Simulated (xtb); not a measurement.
**GFN2-xTB run of CH7Ge2O (SMILES [CH3][GeH][O][GeH3])**

Aim: the vertical doublet–quartet gap of CH7Ge2O at GFN2-xTB, from 2 runs. 

The calculation is run with xtb 6.7.1.

8 further runs of the same task are left out: 8 set aside as unsound or not needed.

## 1. The system as given

CH7Ge2O has 11 atoms, charge 0, and is taken as a doublet. As SMILES, `[CH3][GeH][O][GeH3]`. The shape comes from GFN2-xTB, which is rough for such elements, and wasn't checked as a minimum. This is one conformer, not always the lowest.

Bond lengths: C1–Ge2 2.050 Å, Ge2–O3 1.793 Å, O3–Ge4 1.722 Å, C1–H5 1.085 Å, C1–H6 1.086 Å, C1–H7 1.086 Å, Ge2–H8 1.615 Å, Ge4–H9 1.505 Å, Ge4–H10 1.501 Å, Ge4–H11 1.499 Å. Some angles: C1–Ge2–O3 102.2°, Ge2–O3–Ge4 151.7°, C1–Ge2–H8 106.7°, O3–Ge2–H8 94.9°, Ge2–C1–H5 110.0°, Ge2–C1–H6 106.7°, Ge2–C1–H7 110.3°, O3–Ge4–H9 109.8°, O3–Ge4–H10 107.7°, O3–Ge4–H11 104.2°.

## 2. Energy and gradient at GFN2-xTB

.CHRG reads:

```
0
```

.UHF reads:

```
1
```

in.coord reads:

```
$coord angs
    -0.2371600     2.0077200     0.1938900  C
    -1.5368600     0.4230600     0.1598600  Ge
    -0.4232900    -0.9818700     0.1519000  O
     0.8196400    -1.9280600    -0.5736000  Ge
    -0.7758500     2.9245000     0.4078000  H
     0.4837800     1.8029400     0.9797700  H
     0.2733000     2.0961400    -0.7607000  H
    -2.0345000     0.1976800     1.6800500  H
     1.6899300    -1.0531500    -1.4357300  H
     0.1593000    -2.9995300    -1.3920400  H
     1.5817300    -2.4894200     0.5888000  H
$end
```

Run with:

```bash
$ xtb in.coord --grad --gfn2 --json > out.txt
```

Standard output:

```text
* xtb version 6.7.1
[...]
          :  # basis functions                  35          :
[...]
          :  # electrons                        25          :
[...]
          :  Hamiltonian                  GFN2-xTB          :
[...]
          :  net charge                          0          :
          :  unpaired electrons                  1          :
[...]
   *** convergence criteria satisfied after 13 iterations ***
[...]
         ::                     SUMMARY                     ::
         :::::::::::::::::::::::::::::::::::::::::::::::::::::
         :: total energy             -13.623347446225 Eh    ::
         :: gradient norm              0.000487491380 Eh/a0 ::
         :: HOMO-LUMO gap              5.109506056925 eV    ::
         ::.................................................::
         :: SCC energy               -13.708940577493 Eh    ::
         :: -> isotropic ES            0.014219105280 Eh    ::
         :: -> anisotropic ES         -0.001657610631 Eh    ::
         :: -> anisotropic XC          0.003991202304 Eh    ::
         :: -> dispersion             -0.006314997968 Eh    ::
         :: repulsion energy           0.085593131268 Eh    ::
         :: add. restraining           0.000000000000 Eh    ::
         :: total charge               0.000000000000 e     ::
         :::::::::::::::::::::::::::::::::::::::::::::::::::::
[...]
        13        1.0000           -0.3414743              -9.2920 (HOMO)
        14                         -0.1537034              -4.1825 (LUMO)
[...]
     #   Z          covCN         q      C6AA      α(0)
     1   6 C        3.642    -0.156    23.919     7.032
     2  32 Ge       2.566     0.275   216.245    28.787
     3   8 O        1.559    -0.419    21.277     6.224
     4  32 Ge       3.627     0.221   167.670    23.269
     5   1 H        0.925     0.051     2.308     2.376
     6   1 H        0.925     0.065     2.136     2.286
     7   1 H        0.925     0.059     2.216     2.328
     8   1 H        0.889    -0.036     3.782     3.044
     9   1 H        0.937    -0.027     3.577     2.957
    10   1 H        0.938    -0.020     3.426     2.894
    11   1 H        0.938    -0.013     3.292     2.837
[...]
molecular dipole:
                 x           y           z       tot (Debye)
 q only:       -0.032       0.554      -0.260
   full:        0.165       0.616      -0.337       1.834
molecular quadrupole (traceless):
[...]
          | TOTAL ENERGY              -13.623347446225 Eh   |
          | GRADIENT NORM               0.000487491380 Eh/α |
          | HOMO-LUMO GAP               5.109506056925 eV   |
           -------------------------------------------------
[...]
```

Standard error:

```text
normal termination of xtb
```

It took 0.051 s on 1 thread of Intel Xeon Platinum 8488C (Sapphire Rapids), shared host.

## 3. The quartet, same level

.CHRG is that of step 2.

.UHF reads:

```
3
```

geom.xyz reads:

```xyz
11

C     -0.237160     2.007720     0.193890
Ge    -1.536860     0.423060     0.159860
O     -0.423290    -0.981870     0.151900
Ge     0.819640    -1.928060    -0.573600
H     -0.775850     2.924500     0.407800
H      0.483780     1.802940     0.979770
H      0.273300     2.096140    -0.760700
H     -2.034500     0.197680     1.680050
H      1.689930    -1.053150    -1.435730
H      0.159300    -2.999530    -1.392040
H      1.581730    -2.489420     0.588800
```

Run with:

```bash
$ xtb geom.xyz --grad -P 1 | tee out.txt
```

Standard output:

```text
* xtb version 6.7.1
[...]
          :  # basis functions                  35          :
[...]
          :  # electrons                        25          :
[...]
          :  Hamiltonian                  GFN2-xTB          :
[...]
          :  net charge                          0          :
          :  unpaired electrons                  3          :
[...]
   *** convergence criteria satisfied after 22 iterations ***
[...]
         ::                     SUMMARY                     ::
         :::::::::::::::::::::::::::::::::::::::::::::::::::::
         :: total energy             -13.359008205365 Eh    ::
         :: gradient norm              0.107450584403 Eh/a0 ::
         :: HOMO-LUMO gap              0.732582786461 eV    ::
         ::.................................................::
         :: SCC energy               -13.444601336633 Eh    ::
         :: -> isotropic ES            0.016640504234 Eh    ::
         :: -> anisotropic ES         -0.000632204560 Eh    ::
         :: -> anisotropic XC          0.006394917456 Eh    ::
         :: -> dispersion             -0.006029122777 Eh    ::
         :: repulsion energy           0.085593131268 Eh    ::
         :: add. restraining           0.000000000000 Eh    ::
         :: total charge              -0.000000000000 e     ::
         :::::::::::::::::::::::::::::::::::::::::::::::::::::
[...]
        14        1.0000           -0.1346582              -3.6642 (HOMO)
        15        0.0000           -0.1077362              -2.9317 (LUMO)
[...]
     #   Z          covCN         q      C6AA      α(0)
     1   6 C        3.642    -0.110    22.984     6.893
     2  32 Ge       2.566     0.143   219.883    29.028
     3   8 O        1.559    -0.372    20.379     6.091
     4  32 Ge       3.627     0.118   169.860    23.420
     5   1 H        0.925     0.059     2.213     2.326
     6   1 H        0.925     0.059     2.205     2.322
     7   1 H        0.925     0.059     2.205     2.322
     8   1 H        0.889     0.039     2.468     2.459
     9   1 H        0.937     0.032     2.553     2.498
    10   1 H        0.938    -0.010     3.232     2.811
    11   1 H        0.938    -0.019     3.403     2.884
[...]
molecular dipole:
                 x           y           z       tot (Debye)
 q only:        0.005       0.817      -0.120
   full:        0.492       0.940       0.005       2.697
molecular quadrupole (traceless):
[...]
          | TOTAL ENERGY              -13.359008205365 Eh   |
          | GRADIENT NORM               0.107450584403 Eh/α |
          | HOMO-LUMO GAP               0.732582786461 eV   |
           -------------------------------------------------
[...]
```

Standard error:

```text
normal termination of xtb
```

Run time: 0.051 s. Hardware: 1 thread of Intel Xeon Platinum 8488C (Sapphire Rapids), shared host.

## 4. Outcome

Level: GFN2-xTB.

| quantity | value |
| --- | --- |
| doublet: total energy | -13.62335 Eh |
| doublet: dipole moment | 1.83 D |
| doublet: HOMO energy (partly filled) | -9.29 eV |
| doublet: LUMO energy | -4.18 eV |
| doublet: dispersion energy | -16.58 kJ/mol |
| doublet: largest force on an atom | 0.018 eV/Å |
| doublet: mean polarisability (D4 model) | 84.0 bohr³ |
| quartet: total energy | -13.35901 Eh |
| quartet: dipole moment | 2.70 D |
| quartet: HOMO energy (partly filled) | -3.66 eV |
| quartet: LUMO energy | -2.93 eV |
| quartet: dispersion energy | -15.83 kJ/mol |
| quartet: largest force on an atom | 4.196 eV/Å |
| quartet: mean polarisability (D4 model) | 83.1 bohr³ |
| vertical energy of the quartet above the doublet | 7.193 eV |

In words: The method runs without spin polarisation, so open shells lack the exchange term that lowers high spin: such gaps come out too high and can have the wrong sign. At this shape the quartet lies 7.19 eV (166 kcal/mol) above the doublet. Mulliken charges (quartet) run from -0.37 on O3 to +0.14 on Ge2.
